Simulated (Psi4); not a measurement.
**BF3 (boron trifluoride): HF/6-311+G(d,p) (sweep point 7)**

Aim: the vertical singlet–triplet gap of BF3 (boron trifluoride) at HF/6-311+G** (sweep point 7), from 2 runs. 

The calculation is run with Psi4 1.11.

## 1. Starting point

BF3 has 4 atoms, charge 0, and is taken as a singlet. As SMILES, `FB(F)F`. Geometry: relaxed at PBE0-D4/def2-TZVP.

Bond lengths: F1–B2 1.311 Å, B2–F3 1.311 Å, B2–F4 1.311 Å. Angles: F1–B2–F3 120.0°, F1–B2–F4 120.0°, F3–B2–F4 120.0°.

## 2. The energy at HF/6-311+G(d,p) (sweep point 7)

job.inp reads:

```
memory 1.6 GB

molecule geom {
  0 1
  F      0.543870     0.210740     1.174280
  B      0.000020     0.000000     0.000010
  F     -0.265170    -1.223510    -0.389620
  F     -0.278730     1.012770    -0.784660
  units angstrom
  symmetry c1
}

set {
  basis 6-311+G**
  puream true
  scf_type pk
}

energy('scf')
```

Launch:

```
psi4 job.inp job.out -n 1
```

job.out:

```text
Psi4 1.11 release

   => Loading Basis Set <=

    Name: 6-311+G**
    Role: ORBITAL
    Keyword: BASIS

         ---------------------------------------------------------
                                   SCF
                              RHF Reference
                        1 Threads,   1525 MiB Core
         ---------------------------------------------------------

  ==> Geometry <==

    Molecular point group: c1
    Full point group: C1

    Geometry (in Angstrom), charge = 0, multiplicity = 1:

       Center              X                  Y                   Z               Mass
    ------------   -----------------  -----------------  -----------------  -----------------
         F            0.543875143276     0.210740000000     1.174278381092    18.998403162730
         B            0.000025143276     0.000000000000     0.000008381092    11.009305360000
         F           -0.265164856724    -1.223510000000    -0.389621618908    18.998403162730
         F           -0.278724856724     1.012770000000    -0.784661618908    18.998403162730

  Running in c1 symmetry.

  Rotational constants: A =      0.34411  B =      0.34409  C =      0.17205 [cm^-1]
  Rotational constants: A =  10316.13909  B =  10315.60896  C =   5157.93701 [MHz]
  Nuclear repulsion =  111.109146270774374

  Charge       = 0
  Multiplicity = 1
  Electrons    = 32
  Nalpha       = 16
  Nbeta        = 16

  ==> Algorithm <==

  SCF Algorithm Type is PK.
  DIIS enabled.
  MOM disabled.
  Fractional occupation disabled.
  Guess Type is SAD.
  Energy threshold   = 1.00e-06
  Density threshold  = 1.00e-06
  Integral threshold = 1.00e-12

  ==> Primary Basis <==

  Basis Set: 6-311+G**
    Blend: 6-311+G**
    Number of shells: 40
    Number of basis functions: 88
    Number of Cartesian functions: 92
    Spherical Harmonics?: true
    Max angular momentum: 2

  ==> Integral Setup <==

  Using in-core PK algorithm.
   Calculation information:
      Number of atoms:                   4
      Number of AO shells:              40
      Number of primitives:             76
      Number of atomic orbitals:        92
      Number of basis functions:        88

      Integral cutoff                 1.00e-12
      Number of threads:                 1

  Performing in-core PK
  Using 15338972 doubles for integral storage.
  We computed 309761 shell quartets total.
  Whereas there are 336610 unique shell quartets.

  ==> DiskJK: Disk-Based J/K Matrices <==

    J tasked:                  Yes
    K tasked:                  Yes
    wK tasked:                  No
    Memory [MiB]:             1144
    Schwarz Cutoff:          1E-12

  Minimum eigenvalue in the overlap matrix is 6.5705530489E-04.
  Reciprocal condition number of the overlap matrix is 1.0134742179E-04.
    Using symmetric orthogonalization.

  ==> Pre-Iterations <==

  SCF Guess: Superposition of Atomic Densities via on-the-fly atomic UHF (no occupation information).

   -------------------------
    Irrep   Nso     Nmo
   -------------------------
     A         88      88
   -------------------------
    Total      88      88
   -------------------------

  ==> Iterations <==

                        Total Energy        Delta E     RMS |[F,P]|

   @RHF iter SAD:  -322.24621274901170   -3.22246e+02   0.00000e+00
   @RHF iter   1:  -323.20752423381612   -9.61311e-01   5.67880e-03 DIIS/ADIIS
   @RHF iter   2:  -323.25894692640338   -5.14227e-02   3.59118e-03 DIIS/ADIIS
   @RHF iter   3:  -323.28398957917614   -2.50427e-02   2.13128e-04 DIIS/ADIIS
   @RHF iter   4:  -323.28423726103927   -2.47682e-04   4.82416e-05 DIIS
   @RHF iter   5:  -323.28425099557046   -1.37345e-05   1.16047e-05 DIIS
   @RHF iter   6:  -323.28425193110661   -9.35536e-07   2.06919e-06 DIIS
   @RHF iter   7:  -323.28425196103876   -2.99322e-08   2.91506e-07 DIIS
  Energy and wave function converged.

  ==> Post-Iterations <==

    Orbital Energies [Eh]
    ---------------------

    Doubly Occupied:

       1A    -26.346103     2A    -26.346098     3A    -26.346074
       4A     -7.799229     5A     -1.693230     6A     -1.650092
       7A     -1.650082     8A     -0.864300     9A     -0.819392
      10A     -0.819387    11A     -0.767559    12A     -0.704772
      13A     -0.704769    14A     -0.690335    15A     -0.690329
      16A     -0.664772

    Virtual:

      17A      0.052813    18A      0.069042    19A      0.080168
      20A      0.080169    21A      0.191936    22A      0.273662
      23A      0.284838    24A      0.284840    25A      0.332482
      26A      0.332484    27A      0.344356    28A      0.361548
      29A      0.361552    30A      0.380891    31A      0.414935
      32A      0.423820    33A      0.463021    34A      0.463025
      35A      0.521042    36A      0.653053    37A      0.653058
      38A      0.702209    39A      0.718987    40A      0.719006
      41A      1.115957    42A      1.115970    43A      1.353390
      44A      1.390234    45A      1.390242    46A      1.534450
      47A      1.538380    48A      1.538388    49A      1.567934
      50A      1.567941    51A      1.610544    52A      1.655726
      53A      1.726636    54A      1.726652    55A      2.063935
      56A      2.141262    57A      2.228880    58A      2.228893
      59A      2.602490    60A      2.602497    61A      4.128825
      62A      4.156197    63A      4.156200    64A      4.159106
      65A      4.177898    66A      4.177905    67A      4.222804
      68A      4.323273    69A      4.473293    70A      4.473316
      71A      4.653736    72A      4.653772    73A      4.776577
      74A      5.015773    75A      5.015782    76A      6.856112
      77A      6.860851    78A      6.860854    79A      6.863606
      80A      6.863615    81A      6.900038    82A      6.956351
      83A      7.229677    84A      7.229693    85A     15.457044
      86A     68.703220    87A     68.731642    88A     68.731649

    Final Occupation by Irrep:
              A
    DOCC [    16 ]
    NA   [    16 ]
    NB   [    16 ]

  @RHF Final Energy:  -323.28425196103876

   => Energetics <=

    Nuclear Repulsion Energy =            111.1091462707743744
    One-Electron Energy =                -671.6737641980976150
    Two-Electron Energy =                 237.2803659662845348
    Total Energy =                       -323.2842519610387626

Computation Completed

Properties will be evaluated at   0.000000,   0.000000,   0.000000 [a0]

Properties computed using the SCF density matrix

 Multipole Moments:

 ------------------------------------------------------------------------------------
     Multipole            Electronic (a.u.)      Nuclear  (a.u.)        Total (a.u.)
 ------------------------------------------------------------------------------------

 L = 1.  Multiply by 2.5417464519 to convert [e a0] to [Debye]
 Dipole X            :          0.0000869           -0.0000102            0.0000766
 Dipole Y            :          0.0000027            0.0000000            0.0000027
 Dipole Z            :          0.0000428           -0.0000034            0.0000394
 Magnitude           :                                                    0.0000862

 ------------------------------------------------------------------------------------

	total time  =          2 seconds =       0.03 minutes

    Psi4 run time: 0:00:03.07
```

Run time: 4.8 s. Hardware: 1 thread of Intel Xeon at 2.70GHz, shared host; peak memory 0.3 GiB.

## 3. The triplet, same level

bf3.in reads:

```
memory 1600 mb

molecule system {
  0 3
  F      0.543870     0.210740     1.174280
  B      0.000020     0.000000     0.000010
  F     -0.265170    -1.223510    -0.389620
  F     -0.278730     1.012770    -0.784660
  units angstrom
  symmetry c1
}

set {
  basis 6-311+G**
  reference uhf
  puream true
  scf_type pk
  maxiter 100
}

result, w = energy("scf", return_wfn=True)
```

Launch:

```
psi4 -n 1 bf3.in bf3.out
```

bf3.out:

```text
[...]
  Running in c1 symmetry.
[...]
  Nuclear repulsion =  111.109146270774374
[...]
  Multiplicity = 3
[...]
  Nalpha       = 17
  Nbeta        = 15
[...]
    Number of basis functions: 88
[...]
   @UHF iter   1:  -322.78657603038982   -5.40363e-01   3.15220e-03 DIIS/ADIIS
[...]
   @UHF iter  12:  -322.83228819717772    2.79600e-07   5.49864e-07 DIIS
[...]
   @S^2 Observed:                2.050091351E+00
[...]
    Orbital Energies [Eh]
    ---------------------
    Alpha Occupied:
       1A    -26.426153     2A    -26.426134     3A    -26.426121
       4A     -7.704440     5A     -1.761893     6A     -1.724383
       7A     -1.724364     8A     -0.918991     9A     -0.883303
      10A     -0.883302    11A     -0.844457    12A     -0.791569
      13A     -0.791563    14A     -0.783997    15A     -0.783982
      16A     -0.780905    17A     -0.184667
    Alpha Virtual:
      18A      0.043259    19A      0.076705    20A      0.076705
      21A      0.084474    22A      0.242517    23A      0.272612
      24A      0.272613    25A      0.326360    26A      0.326364
[...]
  @UHF Final Energy:  -322.83228819717772
   => Energetics <=
    Nuclear Repulsion Energy =            111.1091462707743744
    One-Electron Energy =                -670.3277345950964445
    Two-Electron Energy =                 236.3863001271443807
    Total Energy =                       -322.8322881971777178
  UHF NO Occupations:
  HONO-2 :   15  A 1.9893041
  HONO-1 :   16  A 1.0000000
[...]
 Multipole Moments:
 ------------------------------------------------------------------------------------
     Multipole            Electronic (a.u.)      Nuclear  (a.u.)        Total (a.u.)
 ------------------------------------------------------------------------------------
 L = 1.  Multiply by 2.5417464519 to convert [e a0] to [Debye]
 Dipole X            :         -0.0011337           -0.0000102           -0.0011439
 Dipole Y            :          0.0000934            0.0000000            0.0000934
 Dipole Z            :          0.0006308           -0.0000034            0.0006274
 Magnitude           :                                                    0.0013080
[...]
```

Run time: 5.7 s. Hardware: 1 thread of Intel Xeon at 2.70GHz, shared host; peak memory 0.3 GiB.

## 4. Summary of results

Level: HF/6-311+G** (sweep point 7).

```
                                        quantity          value
                           singlet: total energy  -323.28425 Eh
                          singlet: dipole moment         0.00 D
                            singlet: HOMO energy      -18.09 eV
                            singlet: LUMO energy        1.44 eV
                          singlet: HOMO–LUMO gap       19.53 eV
                           triplet: total energy  -322.83229 Eh
                          triplet: dipole moment         0.00 D
     triplet: HOMO energy (highest over α and β)       -5.03 eV
                                   triplet: ⟨S²⟩          2.050
vertical energy of the triplet above the singlet      12.299 eV
```

**Reading.** At this shape the triplet lies 12.30 eV (284 kcal/mol) above the singlet.
